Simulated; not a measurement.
**Zr2Sc: a trial structure relaxed**

Aim: relax Zr2Sc from this start, fluorite type (Fm-3m, No. 225), and see where it ends.

Method: DFT PBE, scalar-relativistic, plane waves, PAW.

### 1 Starting point

The structure is cubic, space group Fm-3m (No. 225). The conventional cell has a = 5.875 Å, b = 5.875 Å, c = 5.875 Å, α = 90.00°, β = 90.00°, γ = 90.00°. Zr (site symmetry -43m) has 4 Sc at 2.54 Å as nearest neighbours. Sc (site symmetry m-3m) is surrounded by 8 Zr at 2.54 Å.

As a file:

```xyz
3
Lattice="0.0000 2.9377 2.9377 2.9377 0.0000 2.9377 2.9377 2.9377 0.0000" Properties=species:S:1:pos:R:3 pbc="T T T"
Zr    1.4689    1.4689    1.4689
Zr    4.4066    4.4066    4.4066
Sc    0.0000    0.0000    0.0000
```

### 2 A first look at the start

The input, input.yaml:

```yaml
crystal:
  lattice:
    - [0.0, 2.9377215037, 2.9377215037]
    - [2.9377215037, 0.0, 2.9377215037]
    - [2.9377215037, 2.9377215037, 0.0]
  atoms:
    - { symbol: Zr, position: [0.25, 0.25, 0.25] }
    - { symbol: Zr, position: [0.75, 0.75, 0.75] }
    - { symbol: Sc, position: [0.0, 0.0, 0.0] }
basis:
  ecutwfc: 420
kpoints:
  mp_grid: { grid: [6, 6, 6] }
hamiltonian:
  xc: pbe
scf:
  occupations: { method: gaussian, width: 0.1 }
  lower_state_search: "off"
output:
  forces: true
  stress: true
  eigenvalues: true
```

Run with:

```console
$ dft run input.yaml --threads 1 --pin off --max-ram 2560MiB --backend cpu --events-out ev --progress --plain --runs-dir out
```

Output (excerpt; [...] marks lines left out):

```text
Warning: RAYON_NUM_THREADS=1 ignored (pool sized by the plan → 1); use --threads N
[...]
Pseudopotentials: kind: paw
Pseudopotential: Zr, paw, valence charge 12, recommended cutoff 420 eV (normal), Zr.paw
Pseudopotential: Sc, paw, valence charge 11, recommended cutoff 420 eV (normal), Sc.paw
Functional definition: PBE
[...]
Crystal: 3 atoms, lattice volume = 50.706 Å³
Basis set: ecut = 420 eV, 965 PW (Γ), exchange–correlation on 60×60×60 points (8 copies of the dense FFT grid, shifted against one another)
Bands: 22, of which v1, the nominal top of the filled ones, is band 18 counted from 1 (17 counted from 0)
Symmetry: 48 space group operations
Space group: Fm-3m (ITA 225), of the structure as read, at distance tolerance 3.7e-5 Å
[...]
SCF iter   8: F=-10497.258037 eV  HF=-10497.258037 eV  |F-HF|=9.09e-12  |Δ(HF+E_count)|=   1.75e-8  Δρ=1.44e-6  dr2=1.00e-9  ethr=2.86e-10  ⟨swp⟩=4.0  Hψ=1046  notcnv=0
[...]
SCF converged after 8 iterations
Free energy (F): -10497.258037 eV
[...]
E sigma→0 (E₀):  -10497.245008 eV
Entropy (-TS):   -0.026060 eV (-8.687 meV/atom)
Fermi energy:    17.566030 eV
[...]
--- Forces (eV/Å), atoms counted from 1 ---
  atom   1  Zr    -0.00000000     0.00000000     0.00000000
  atom   2  Zr    -0.00000000     0.00000000    -0.00000000
  atom   3  Sc    -0.00000000     0.00000000    -0.00000000
[...]
--- Stress (GPa, compression-positive) ---
       48.041321      -0.000000       0.000000
       -0.000000      48.041321      -0.000000
       -0.000000       0.000000      48.041321
  P = ⅓ Tr σ = 48.0413 GPa (480.413 kbar)
--- Band table (eV; the first three rows and the last of 16) ---
[... band rows left out ...]
[...]
```

It took 3.3 s on 1 thread of Intel Xeon Platinum 8259CL at 2.50GHz (Skylake/Cascade Lake), shared host; peak memory 0.39 GiB.

Read-out: pressure 48.0 GPa, largest force 0.00 eV/Å, gap on this mesh none (metal). With stress or forces this large, a rough relaxation on a coarse mesh goes ahead of the careful one.

(Continued in part 2 of 3.)
